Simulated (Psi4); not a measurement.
**CH6SeSn (SMILES [CH3][SnH2][SeH]) at wB97X-D/def2-TZVP (density fitting, core potential, sweep point 1)**

We compute a single-point energy of CH6SeSn. 

Program for the calculation: Psi4 1.11.

5 further runs of the same task are left out: 1 that didn't finish, 4 set aside as unsound or not needed.

**1. The system as given**

CH6SeSn has 9 atoms, charge 0, and is taken as a singlet. As SMILES, `[CH3][SnH2][SeH]`. Geometry: relaxed at PBE0-D4/def2-TZVP. This is one conformer, not always the lowest.

Bond lengths: C1–Sn2 2.136 Å, Sn2–Se3 2.540 Å, C1–H4 1.089 Å, C1–H5 1.090 Å, C1–H6 1.091 Å, Sn2–H7 1.710 Å, Sn2–H8 1.707 Å, Se3–H9 1.469 Å. Some angles: C1–Sn2–Se3 109.5°, C1–Sn2–H7 111.1°, C1–Sn2–H8 112.0°, Se3–Sn2–H7 109.1°, Se3–Sn2–H8 104.3°, Sn2–C1–H4 109.3°, Sn2–C1–H5 109.6°, Sn2–C1–H6 110.1°, Sn2–Se3–H9 92.2°, H7–Sn2–H8 110.6°.

**2. A single-point energy at wB97X-D/def2-TZVP (density fitting, core potential, sweep point 1)**

job.py

```python
import psi4

psi4.set_memory(1600000000)
psi4.set_num_threads(1)
psi4.core.set_output_file('output.dat', False)

m = psi4.geometry("""
C     -0.174500     1.157500    -0.743700
Sn     0.300500    -0.850100    -0.190700
Se     0.644400    -0.976600     2.322400
H      0.629100     1.819800    -0.423700
H     -1.102000     1.460200    -0.258200
H     -0.295900     1.229200    -1.825300
H     -0.953000    -1.923600    -0.638000
H      1.791400    -1.359500    -0.847800
H     -0.751400    -0.603200     2.587900
symmetry c1
""")

options = {'basis': 'def2-TZVP', 'reference': 'rks', 'scf_type': 'df'}
psi4.set_options(options)

energy_value, wavefunction = psi4.energy('wb97x-d', return_wfn=True)
print(f'wb97x-d energy: {energy_value:.10f} Eh')
```

Run with:

```
python job.py
```

output.dat:

```text
[...]
    !!!  WARNING: ECP capability is in beta. Please check occupations closely.  !!!
[...]
  Running in c1 symmetry.
[...]
  Nuclear repulsion =  297.010330556637143
[...]
  Multiplicity = 1
[...]
  Nalpha       = 34
  Nbeta        = 34
[...]
    Number of basis functions: 165
[...]
 WARNING: Atomic UHF is not converging! Try casting from a smaller basis or call Rob at CCMST.
   -------------------------
[...]
   @DF-RKS iter   1: -2656.77974939493424   -3.18107e+00   1.32688e-02 ADIIS/DIIS
[...]
   @DF-RKS iter   9: -2657.73256086009314   -3.25763e-08   3.49512e-07 DIIS
[...]
    Orbital Energies [Eh]
    ---------------------
    Doubly Occupied:
       1A   -454.146225     2A    -58.234983     3A    -52.263017
       4A    -52.262189     5A    -52.260162     6A    -10.288040
       7A     -7.924043     8A     -5.860674     9A     -5.857562
      10A     -5.850734    11A     -5.216378    12A     -3.555158
      13A     -3.551900    14A     -3.550668    15A     -2.203883
      16A     -2.203010    17A     -2.197283    18A     -2.194784
      19A     -2.193744    20A     -1.125108    21A     -1.123716
      22A     -1.122779    23A     -1.118915    24A     -1.118822
      25A     -0.800436    26A     -0.778476    27A     -0.588183
      28A     -0.502587    29A     -0.501301    30A     -0.460786
      31A     -0.405039    32A     -0.393481    33A     -0.366818
      34A     -0.315248
[...]
  @DF-RKS Final Energy: -2657.73256086009314
   => Energetics <=
    Nuclear Repulsion Energy =            297.0103305566371432
    One-Electron Energy =               -4367.9256760309162928
    Two-Electron Energy =                1496.0223300691277473
    DFT Exchange-Correlation Energy =     -82.8362285782772716
    Empirical Dispersion Energy =          -0.0033168766642600
    VV10 Nonlocal Energy =                  0.0000000000000000
    Total Energy =                      -2657.7325608600931446
[...]
 Multipole Moments:
 ------------------------------------------------------------------------------------
     Multipole            Electronic (a.u.)      Nuclear  (a.u.)        Total (a.u.)
 ------------------------------------------------------------------------------------
 L = 1.  Multiply by 2.5417464519 to convert [e a0] to [Debye]
 Dipole X            :         -0.9748398            0.6433463           -0.3314935
 Dipole Y            :        -13.4225869           13.8020620            0.3794751
 Dipole Z            :        -40.9296249           40.3161420           -0.6134829
 Magnitude           :                                                    0.7938832
[...]
```

Standard output:

```text
wb97x-d energy: -2657.7325608601 Eh
```

Wall time 11 s (1 thread of AMD EPYC 9R45 (Zen 5), shared host); peak memory 1.3 GiB.

**3. Outcome**

Level: wB97X-D/def2-TZVP (density fitting, core potential, sweep point 1).

| quantity | value |
| --- | --- |
| total energy | -2657.73256 Eh |
| dipole moment | 2.02 D |
| HOMO energy | -8.58 eV |
| LUMO energy | 1.19 eV |
| HOMO–LUMO gap | 9.77 eV |
| dispersion energy | -8.71 kJ/mol |
